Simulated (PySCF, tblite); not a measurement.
# C7H7Cl4Ga, a cluster of ions as drawn: infrared bands, interaction energy and NMR shifts, part 3 of 3

tblite 0.8.0 and PySCF 2.14.0. Atoms count from 0, parts from 1. The steps go on from the part before.

## (8) Nuclear shieldings: minimum 2 of the search, PBE0/pcSseg-1

Job settings and geometry (Å):

```
{"job": {"kind": "nmr", "xc": "PBE0", "basis": "pcSseg-1", "pop": false}, "charge": 0, "multiplicity": 1, "parts": [{"atoms": "0-13", "charge": 1, "multiplicity": 1}, {"atoms": "14-18", "charge": -1, "multiplicity": 1}]}
C     -1.550048    -0.506189     0.359219
C     -1.426122     0.854594     0.039887
C     -0.234013     1.587486    -0.100193
C      1.044271     1.112065    -0.262899
C      1.479343    -0.220900    -0.321091
C      0.760794    -1.366876    -0.065685
C     -0.585958    -1.487280     0.304455
H     -2.552070    -0.833909     0.606199
H     -2.327486     1.444352     0.135782
H     -0.356680     2.662186    -0.151291
H      1.815729     1.856989    -0.412657
H      2.522051    -0.356799    -0.576964
H      1.301313    -2.300969    -0.151707
H     -0.913843    -2.492231     0.536198
Cl    -1.029004    -2.619167    -2.583545
Ga    -0.790869    -0.739453    -3.625740
Cl     1.243075    -0.036891    -3.405848
Cl    -1.547229    -0.690582    -5.602477
Cl    -2.027201     0.724376    -2.387140
```

Method: GIAO PBE0/pcSseg-1 NMR shielding, non-relativistic, gas phase.

What it wrote:

```text
coarse grid: 86248 points
cycle   1  E = -4035.1259001586  dE =  1.047e+00  |g| = 1.113e+00  |ddm| = 4.426e+00
cycle   2  E = -4035.0354607113  dE =  9.044e-02  |g| = 1.393e+00  |ddm| = 1.685e+00
cycle   3  E = -4035.2698932951  dE = -2.344e-01  |g| = 1.048e-01  |ddm| = 1.003e+00
cycle   4  E = -4035.2718232421  dE = -1.930e-03  |g| = 4.853e-02  |ddm| = 1.595e-01
cycle   5  E = -4035.2723709998  dE = -5.478e-04  |g| = 1.610e-02  |ddm| = 6.229e-02
cycle   6  E = -4035.2724432712  dE = -7.227e-05  |g| = 5.167e-03  |ddm| = 2.148e-02
cycle   7  E = -4035.2724509753  dE = -7.704e-06  |g| = 1.224e-03  |ddm| = 6.266e-03
final grid: 176336 points
cycle   8  E = -4035.2724204679  dE =  1.583e-07  |g| = 1.577e-03  |ddm| = 3.775e-03
cycle   9  E = -4035.2724193422  dE =  1.126e-06  |g| = 2.513e-03  |ddm| = 4.096e-03
cycle  10  E = -4035.2724210771  dE = -1.735e-06  |g| = 4.404e-04  |ddm| = 2.758e-03
cycle  11  E = -4035.2724211305  dE = -5.346e-08  |g| = 6.074e-05  |ddm| = 4.615e-04
cycle  12  E = -4035.2724211313  dE = -7.540e-10  |g| = 1.299e-05  |ddm| = 6.065e-05
converged SCF energy = -4035.2724211313

GIAO shielding tensors (ppm)
atom      isotropic    diamagn.    paramagn.     s11        s22        s33       span
  0 C       39.929     256.384    -216.455    -65.155     17.647    167.295    232.450
  1 C       26.257     255.488    -229.231    -85.713     -2.715    167.199    252.912
  2 C       39.601     256.291    -216.690    -68.162     20.644    166.321    234.483
  3 C       29.810     256.431    -226.621    -84.652      6.410    167.672    252.324
  4 C       26.442     256.512    -230.070    -88.663     -0.887    168.875    257.538
  5 C       29.480     256.844    -227.364    -82.062      2.078    168.424    250.486
  6 C       25.186     256.593    -231.406    -90.476     -2.917    168.951    259.427
  7 H       23.324      30.406      -7.082     18.920     23.892     27.161      8.241
  8 H       22.037      31.338      -9.301     18.691     22.651     24.768      6.077
  9 H       23.275      30.455      -7.180     18.924     23.942     26.958      8.034
 10 H       23.143      30.390      -7.246     19.530     23.215     26.685      7.155
 11 H       22.761      30.725      -7.964     19.409     22.996     25.876      6.467
 12 H       22.981      30.595      -7.614     19.185     23.224     26.533      7.348
 13 H       22.800      30.594      -7.795     19.590     22.953     25.856      6.266
 14 Cl     871.342    1149.178    -277.836    812.264    876.884    924.877    112.613
 15 Ga    1431.348    2637.100   -1205.752   1303.280   1432.372   1558.392    255.112
 16 Cl     862.390    1149.484    -287.094    800.752    869.733    916.686    115.934
 17 Cl     890.709    1146.116    -255.407    813.874    871.347    986.907    173.033
 18 Cl     573.709    1150.526    -576.818     87.397    704.035    929.694    842.296

== part 1 alone, relaxed ==
coarse grid: 11944 points
cycle   1  E = -270.2523296806  dE =  1.348e+00  |g| = 1.234e-01  |ddm| = 3.649e+00
cycle   2  E = -270.2578558183  dE = -5.526e-03  |g| = 2.433e-02  |ddm| = 4.086e-01
cycle   3  E = -270.2579538217  dE = -9.800e-05  |g| = 1.658e-02  |ddm| = 4.330e-02
cycle   4  E = -270.2580266847  dE = -7.286e-05  |g| = 2.843e-03  |ddm| = 1.934e-02
cycle   5  E = -270.2580285073  dE = -1.823e-06  |g| = 3.306e-04  |ddm| = 2.531e-03
final grid: 116064 points
cycle   6  E = -270.2992099500  dE = -2.940e-05  |g| = 6.282e-03  |ddm| = 3.678e-02
cycle   7  E = -270.2992115550  dE = -1.605e-06  |g| = 5.914e-03  |ddm| = 1.172e-02
cycle   8  E = -270.2992208201  dE = -9.265e-06  |g| = 4.760e-04  |ddm| = 5.597e-03
cycle   9  E = -270.2992208516  dE = -3.152e-08  |g| = 3.116e-04  |ddm| = 6.804e-04
cycle  10  E = -270.2992208813  dE = -2.965e-08  |g| = 3.553e-05  |ddm| = 3.151e-04
cycle  11  E = -270.2992208815  dE = -1.969e-10  |g| = 2.498e-05  |ddm| = 5.285e-05
converged SCF energy = -270.2992208815

GIAO shielding tensors (ppm)
atom      isotropic    diamagn.    paramagn.     s11        s22        s33       span
  0 C       24.096     255.953    -231.857    -92.817     -4.286    169.392    262.208
  1 C       24.071     255.961    -231.890    -92.866     -4.289    169.368    262.234
  2 C       24.058     255.960    -231.902    -92.869     -4.305    169.348    262.217
  3 C       24.068     255.949    -231.881    -92.836     -4.335    169.374    262.209
  4 C       24.091     255.947    -231.856    -92.811     -4.311    169.396    262.207
  5 C       24.089     255.946    -231.858    -92.817     -4.311    169.395    262.212
  6 C       24.082     255.955    -231.873    -92.833     -4.302    169.380    262.213
  7 H       22.071      28.641      -6.569     17.927     21.411     26.875      8.947
  8 H       22.070      28.640      -6.570     17.925     21.410     26.876      8.951
  9 H       22.067      28.634      -6.566     17.922     21.409     26.870      8.948
 10 H       22.068      28.635      -6.566     17.925     21.410     26.871      8.945
 11 H       22.070      28.637      -6.567     17.926     21.411     26.872      8.946
 12 H       22.070      28.637      -6.567     17.926     21.411     26.874      8.948
 13 H       22.069      28.636      -6.567     17.925     21.411     26.872      8.947

== part 2 alone, relaxed ==
coarse grid: 32680 points
cycle   1  E = -3764.7338285969  dE = -3.162e-01  |g| = 1.100e+00  |ddm| = 2.421e+00
cycle   2  E = -3764.6422566171  dE =  9.157e-02  |g| = 1.376e+00  |ddm| = 1.537e+00
cycle   3  E = -3764.8641930119  dE = -2.219e-01  |g| = 1.004e-01  |ddm| = 9.545e-01
cycle   4  E = -3764.8662105309  dE = -2.018e-03  |g| = 3.631e-02  |ddm| = 1.395e-01
cycle   5  E = -3764.8665369553  dE = -3.264e-04  |g| = 2.899e-03  |ddm| = 3.856e-02
cycle   6  E = -3764.8665386045  dE = -1.649e-06  |g| = 1.667e-03  |ddm| = 4.613e-03
final grid: 60280 points
cycle   7  E = -3764.8665967944  dE =  7.957e-08  |g| = 1.731e-03  |ddm| = 3.420e-03
cycle   8  E = -3764.8665964468  dE =  3.475e-07  |g| = 2.127e-03  |ddm| = 3.742e-03
cycle   9  E = -3764.8665975011  dE = -1.054e-06  |g| = 4.017e-04  |ddm| = 2.095e-03
cycle  10  E = -3764.8665975136  dE = -1.244e-08  |g| = 1.636e-05  |ddm| = 1.650e-04
cycle  11  E = -3764.8665975137  dE = -7.185e-11  |g| = 9.389e-07  |ddm| = 1.699e-05
converged SCF energy = -3764.8665975137

GIAO shielding tensors (ppm)
atom      isotropic    diamagn.    paramagn.     s11        s22        s33       span
  0 Cl     931.046    1148.788    -217.743    870.991    871.437   1050.709    179.719
  1 Ga    1431.468    2636.273   -1204.805   1431.276   1431.483   1431.646      0.369
  2 Cl     931.034    1148.788    -217.755    870.970    871.422   1050.710    179.741
  3 Cl     930.985    1148.790    -217.804    870.928    871.396   1050.632    179.703
  4 Cl     931.091    1148.788    -217.697    871.032    871.499   1050.742    179.711
```

Run time: 91 s. Hardware: 1 thread of Intel Xeon 6975P-C, shared host; peak memory 1.6 GiB.

In short: δ C6 161.7, C1 160.7, C4 160.5, C5 157.4, H8 9.68, H11 8.96 ppm.

## (9) Side by side

Energies in kcal/mol, with wall time:

```tsv
run	counterpoise	BSSE	electrostatic	Pauli	orbital	dispersion	time
PBE0-D3(BJ)/def2-SVP	-109.6	8.04	-164.0	186.6	-134.2	-6.07	75 s
minimum 2 of the search, PBE0-D3(BJ)/def2-SVP	-77.89	6.50	-91.12	41.03	-27.68	-6.63	65 s
```

## (10) Outcome

This closing draws on all 3 parts.

```
                                                   quantity                                                         value
                                  binding energy (GFN2-xTB)  -81.91 kcal/mol (rough: tight binding is poor for bare ions)
                  strongest single infrared mode (GFN2-xTB)                                                      732 cm⁻¹
    interaction energy, counterpoise (PBE0-D3(BJ)/def2-SVP)                                               -109.6 kcal/mol
                                        superposition error                                                 8.04 kcal/mol
                          binding energy (with deformation)                                               -56.72 kcal/mol
            ΔG of binding, 298 K, 1 atm (xTB thermal terms)                                                -44.4 kcal/mol
                     ¹³C shifts against TMS (PBE0/pcSseg-1)            147.0, 146.3, 143.7, 141.9, 124.5, 122.7, 83.9 ppm
                      ¹H shifts against TMS (PBE0/pcSseg-1)                  7.93, 7.93, 7.37, 7.29, 6.40, 6.40, 6.35 ppm
                    ³⁵Cl shifts against HCl (PBE0/pcSseg-1)                                           244, 72, 54, 51 ppm
                           shieldings of Ga (PBE0/pcSseg-1)                                               Ga15 1421.4 ppm
                            largest proton shift on binding                                                H10, -3.30 ppm
range of the interaction energy over the runs of this table                                     -109.6 to -77.89 kcal/mol
```

**Reading.** New bonds formed on relaxing, so the results belong to the rearranged structure. In the structure that the search hands on, at its xTB geometry, the leading contact, judged by the atoms' radii, is C4···Cl17 (bond, 1.89 Å). At GFN2-xTB the lowest mode is imaginary (13i cm⁻¹), so the geometry is not a minimum there. At this geometry C4 and Cl17 of different parts are bonded (1.89 Å), so this energy is mostly that of cutting a chemical bond between strained fragments, not an intermolecular interaction. The parts are strongly deformed in the cluster, so the interaction energy holds bonds cut by the partition and is not to be read as the attraction of intact molecules. With harmonic xTB thermal terms the free energy of binding in the gas phase is about -44.4 kcal/mol; soft modes make that rough, and the xTB geometry has an imaginary mode. It rests on this geometry; another minimum binds 15.78 kcal/mol more strongly at the same level. The geometry is that of tight binding, not a minimum at this level, so the binding values are rough. Tight binding gave -81.91 kcal/mol, far from this level. On binding (GIAO PBE0/pcSseg-1 NMR shielding, non-relativistic, gas phase), H10 moves most among the protons, 3.30 ppm upfield. The interaction energy runs from -109.6 (PBE0-D3(BJ)/def2-SVP) to -77.89 kcal/mol (minimum 2 of the search, PBE0-D3(BJ)/def2-SVP). Tight-binding geometries are rough for metal atoms; that holds for every run here that uses one unrelaxed. Spin-orbit coupling is left out, which matters for shieldings and couplings at and beside the heavy atoms.
